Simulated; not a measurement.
# CrCuO4 (Cmcm): which magnetic order lies lowest

Method: DFT r²SCAN, scalar-relativistic, plane waves, PAW.

The runs add the D3(BJ) dispersion term to the functional named.

### 1 The system as given

It takes space group Cmcm (No. 63, orthorhombic). Conventional cell: a = 5.410 Å, b = 8.687 Å, c = 5.843 Å, α = 90.00°, β = 90.00°, γ = 90.00°. Around Cr (site symmetry m2m) lie 4 O at 1.59 to 1.72 Å. Around Cu (site symmetry 2/m) lie 4 O at 1.96 Å. O (site symmetry m) is surrounded by 1 Cr at 1.72 Å and 2 Cu at 1.96 Å. O (site symmetry m) is surrounded by 1 Cr at 1.59 Å.

Structure file:

```cif
data_structure
_symmetry_space_group_name_H-M 'P 1'
_symmetry_Int_Tables_number 1
_cell_length_a 5.1170
_cell_length_b 5.1170
_cell_length_c 5.8430
_cell_angle_alpha 90.000
_cell_angle_beta 90.000
_cell_angle_gamma 116.177
_cell_volume 137.30
loop_
_atom_site_label
_atom_site_type_symbol
_atom_site_fract_x
_atom_site_fract_y
_atom_site_fract_z
_atom_site_occupancy
Cr1 Cr 0.63247 0.36753 0.25000 1
Cr2 Cr 0.36753 0.63247 0.75000 1
Cu1 Cu 0.00000 0.00000 0.50000 1
Cu2 Cu 0.00000 0.00000 0.00000 1
O1 O 0.74173 0.78109 0.75000 1
O2 O 0.25827 0.21891 0.25000 1
O3 O 0.78109 0.74173 0.25000 1
O4 O 0.21891 0.25827 0.75000 1
O5 O 0.26163 0.73837 0.97149 1
O6 O 0.73837 0.26163 0.47149 1
O7 O 0.26163 0.73837 0.52851 1
O8 O 0.73837 0.26163 0.02851 1
```

An earlier run at r²SCAN left this cell at 11.442 Å³/atom and 0.03 GPa (6×6×4 mesh).

### 2 Antiferromagnetic, in the primitive chemical cell

File input.yaml:

```yaml
crystal:
  lattice:
    - [2.7048731245, -4.343640751, 0.0]
    - [2.7048731245, 4.343640751, 0.0]
    - [0.0, 0.0, 5.8430260269]
  atoms:
    - { symbol: Cr, position: [0.632474681, 0.367525319, 0.25] }
    - { symbol: Cr, position: [0.367525319, 0.632474681, 0.75] }
    - { symbol: Cu, position: [0.0, 0.0, 0.5], spin: 1.0 }
    - { symbol: Cu, position: [0.0, 0.0, 0.0], spin: -1.0 }
    - { symbol: O, position: [0.7417349336, 0.7810917476, 0.75] }
    - { symbol: O, position: [0.2582650664, 0.2189082524, 0.25] }
    - { symbol: O, position: [0.7810917476, 0.7417349336, 0.25] }
    - { symbol: O, position: [0.2189082524, 0.2582650664, 0.75] }
    - { symbol: O, position: [0.261629418, 0.738370582, 0.9714869064] }
    - { symbol: O, position: [0.738370582, 0.261629418, 0.4714869064] }
    - { symbol: O, position: [0.261629418, 0.738370582, 0.5285130936] }
    - { symbol: O, position: [0.738370582, 0.261629418, 0.0285130936] }
basis:
  ecutwfc: 500
  ecutrho_ratio: 4
kpoints:
  mp_grid: { grid: [6, 6, 4] }
hamiltonian:
  xc: r2scan
  dispersion: d3bj
scf:
  occupations: { method: gaussian, width: 0.05 }
  lower_state_search: "off"
output:
  forces: true
  stress: true
  eigenvalues: true
  populations: true
magnetization:
  spin_polarized: true
```

Launch:

```
> dft run input.yaml --threads 8 --pin off --max-ram 22528MiB --backend cpu --events-out ev --progress --plain --runs-dir out
```

**Question.** How long does this run take on 8 threads of Arm Neoverse V1, shared host, and how much memory does it need?

About 35 s, with a peak of 1.7 GiB.
